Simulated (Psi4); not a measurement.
# InSiH4F (SMILES [F][InH][SiH3]): B2PLYP/def2-SVP (core potential, density fitting for correlation)

What is the vertical ionisation energy of InSiH4F at B2PLYP/def2-SVP (core potential, density fitting for correlation)? 

The calculation is run with Psi4 1.11.

5 further runs of the same task are left out: 3 that didn't finish, 2 set aside as unsound or not needed. Runs told in other sessions of the task aren't counted.

## 1. Starting point

InSiH4F: 7 atoms, total charge 0, spin state singlet. As SMILES, `[F][InH][SiH3]`. The shape is that of a PBE0-D4/def2-TZVP optimisation.

Bond lengths: F1–In2 1.968 Å, In2–Si3 2.558 Å, In2–H4 1.714 Å, Si3–H5 1.486 Å, Si3–H6 1.486 Å, Si3–H7 1.487 Å. Angles: F1–In2–Si3 109.2°, F1–In2–H4 109.4°, Si3–In2–H4 141.4°, In2–Si3–H5 109.2°, In2–Si3–H6 109.1°, In2–Si3–H7 111.4°, H5–Si3–H6 109.2°, H5–Si3–H7 109.0°, H6–Si3–H7 109.0°.

## 2. The energy at B2PLYP/def2-SVP (core potential, density fitting for correlation)

input.dat reads:

```
memory 2200 mb

molecule {
  F
  In 1 1.967703
  Si 2 2.558492 1 109.21526
  H 2 1.714032 1 109.3978 3 -179.99118
  H 3 1.486283 2 109.16118 4 -120.91742
  H 3 1.48646 5 109.17416 2 119.22393
  H 3 1.486801 5 108.98082 6 118.89951
  symmetry c1
  no_reorient
  no_com
}

set globals {
  basis def2-SVP
  puream true
  e_convergence 1e-09
  d_convergence 1e-08
  scf_type pk
  dft_radial_points 99
  dft_spherical_points 590
  num_frozen_docc 10
}

e, wfn = energy("b2plyp", return_wfn=True)
```

On the command line:

```bash
$ psi4 -n 1 input.dat output.dat
```

output.dat:

```text
[...]
    !!!  WARNING: ECP capability is in beta. Please check occupations closely.  !!!
[...]
  Running in c1 symmetry.
[...]
  Nuclear repulsion =  168.681576215732264
[...]
  Multiplicity = 1
[...]
  Nalpha       = 24
  Nbeta        = 24
[...]
    Number of basis functions: 78
[...]
   @RKS iter   1:  -580.99766469332326   -1.38800e+00   6.08221e-03 ADIIS/DIIS
[...]
   @RKS iter  11:  -581.09495678014821   -1.70530e-12   2.11004e-09 DIIS
[...]
    Orbital Energies [Eh]
    ---------------------
    Doubly Occupied:
       1A    -67.232529     2A    -25.254570     3A     -5.647633
       4A     -4.986094     5A     -3.904876     6A     -3.904253
       7A     -3.904235     8A     -3.334025     9A     -3.324266
      10A     -3.323532    11A     -1.204676    12A     -0.896583
      13A     -0.892095    14A     -0.890554    15A     -0.886229
      16A     -0.883313    17A     -0.626434    18A     -0.491277
      19A     -0.427153    20A     -0.422662    21A     -0.418020
      22A     -0.415663    23A     -0.392411    24A     -0.322507
[...]
  @RKS Final Energy:  -581.09495678014821
   => Energetics <=
    Nuclear Repulsion Energy =            168.6815762157322638
    One-Electron Energy =               -1214.6530304085054013
    Two-Electron Energy =                 488.6523199312291581
    DFT Exchange-Correlation Energy =     -23.7758225186042758
    Empirical Dispersion Energy =           0.0000000000000000
    VV10 Nonlocal Energy =                  0.0000000000000000
    Total Energy =                       -581.0949567801482090
[...]
 Multipole Moments:
 ------------------------------------------------------------------------------------
     Multipole            Electronic (a.u.)      Nuclear  (a.u.)        Total (a.u.)
 ------------------------------------------------------------------------------------
 L = 1.  Multiply by 2.5417464519 to convert [e a0] to [Debye]
 Dipole X            :          0.0022972           -0.0020385            0.0002587
 Dipole Y            :         36.2492889          -36.4363587           -0.1870698
 Dipole Z            :          0.1175957            1.1375037            1.2550994
 Magnitude           :                                                    1.2689640
[...]
```

Run time: 14 s. Hardware: 1 thread of Intel Xeon Platinum 8259CL at 2.50GHz (Skylake/Cascade Lake), shared host; peak memory 0.96 GiB.

## 3. The doublet cation, same level

input.in reads:

```
memory 2200 mb

molecule system {
  1 2
  F     -0.196000    -2.340000     1.298800
  In    -0.756000    -1.164900    -0.176800
  Si     0.528000     1.043100    -0.028600
  H     -1.937800    -1.965900    -1.125300
  H      1.986000     0.765900    -0.108800
  H      0.226000     1.696000     1.272200
  H      0.149800     1.965800    -1.131400
  symmetry c1
}

set {
  basis def2-SVP
  reference uks
  puream true
  e_convergence 1e-09
  d_convergence 1e-08
  scf_type pk
  dft_radial_points 99
  dft_spherical_points 590
  num_frozen_docc 10
  maxiter 100
}

e_tot = energy("b2plyp")
print_variables()
```

On the command line:

```bash
$ psi4 input.in input.out -n 1
```

input.out:

```text
[...]
    !!!  WARNING: ECP capability is in beta. Please check occupations closely.  !!!
[...]
  Running in c1 symmetry.
[...]
  Nuclear repulsion =  168.681564706163954
[...]
  Multiplicity = 2
[...]
  Nalpha       = 24
  Nbeta        = 23
[...]
    Number of basis functions: 78
[...]
   @UKS iter   1:  -580.62500172992839   -1.07268e+00   6.30651e-03 DIIS/ADIIS
[...]
   @UKS iter  17:  -580.73375054879591   -6.02540e-12   4.36273e-09 DIIS
[...]
   @S^2 Observed:                7.775484722E-01
[...]
    Orbital Energies [Eh]
    ---------------------
    Alpha Occupied:
       1A    -67.471166     2A    -25.475908     3A     -5.887221
       4A     -5.234387     5A     -4.149644     6A     -4.141295
       7A     -4.141246     8A     -3.578466     9A     -3.578436
      10A     -3.570012    11A     -1.420666    12A     -1.149072
      13A     -1.140700    14A     -1.138278    15A     -1.133646
      16A     -1.128040    17A     -0.859394    18A     -0.725819
      19A     -0.652560    20A     -0.634244    21A     -0.630785
      22A     -0.625386    23A     -0.619420    24A     -0.585825
    Alpha Virtual:
      25A     -0.241160    26A     -0.201845    27A     -0.171848
[...]
  @UKS Final Energy:  -580.73375054879591
   => Energetics <=
    Nuclear Repulsion Energy =            168.6815647061639538
    One-Electron Energy =               -1203.4567782675651415
    Two-Electron Energy =                 477.6661700091768807
    DFT Exchange-Correlation Energy =     -23.6247069965716072
    Empirical Dispersion Energy =           0.0000000000000000
    VV10 Nonlocal Energy =                  0.0000000000000000
    Total Energy =                       -580.7337505487959106
  UHF NO Occupations:
  HONO-2 :   22  A 1.9990818
  HONO-1 :   23  A 1.9876542
[...]
 Multipole Moments:
 ------------------------------------------------------------------------------------
     Multipole            Electronic (a.u.)      Nuclear  (a.u.)        Total (a.u.)
 ------------------------------------------------------------------------------------
 L = 1.  Multiply by 2.5417464519 to convert [e a0] to [Debye]
 Dipole X            :        -22.6230149           22.6537000            0.0306852
 Dipole Y            :        -24.4455359           26.3961768            1.9506409
 Dipole Z            :        -12.1556503           10.9066176           -1.2490327
 Magnitude           :                                                    2.3164680
[...]
```

It took 27 s on 1 thread of Intel Xeon Platinum 8259CL at 2.50GHz (Skylake/Cascade Lake), shared host; peak memory 0.95 GiB.

## 4. Outcome

Level: B2PLYP/def2-SVP (core potential, density fitting for correlation), 10 core orbitals frozen.

```
                                                                quantity          value
                                           singlet InSiH4F: total energy  -581.22172 Eh
                      singlet InSiH4F: HOMO energy (SCF part's orbitals)       -8.78 eV
                      singlet InSiH4F: LUMO energy (SCF part's orbitals)       -1.03 eV
                    singlet InSiH4F: HOMO–LUMO gap (SCF part's orbitals)        7.75 eV
                                            doublet cation: total energy  -580.85906 Eh
doublet cation: HOMO energy (SCF part's orbitals) (highest over α and β)      -15.94 eV
 doublet cation: LUMO energy (SCF part's orbitals) (lowest over α and β)      -10.88 eV
                                                    doublet cation: ⟨S²⟩          0.778
                      vertical ionisation energy (to the doublet cation)       9.869 eV
```

In words: Removing an electron at fixed nuclei costs 9.87 eV (952 kJ/mol). The negative HOMO energy of the first species, 8.78 eV, lies 1.09 eV below that difference.
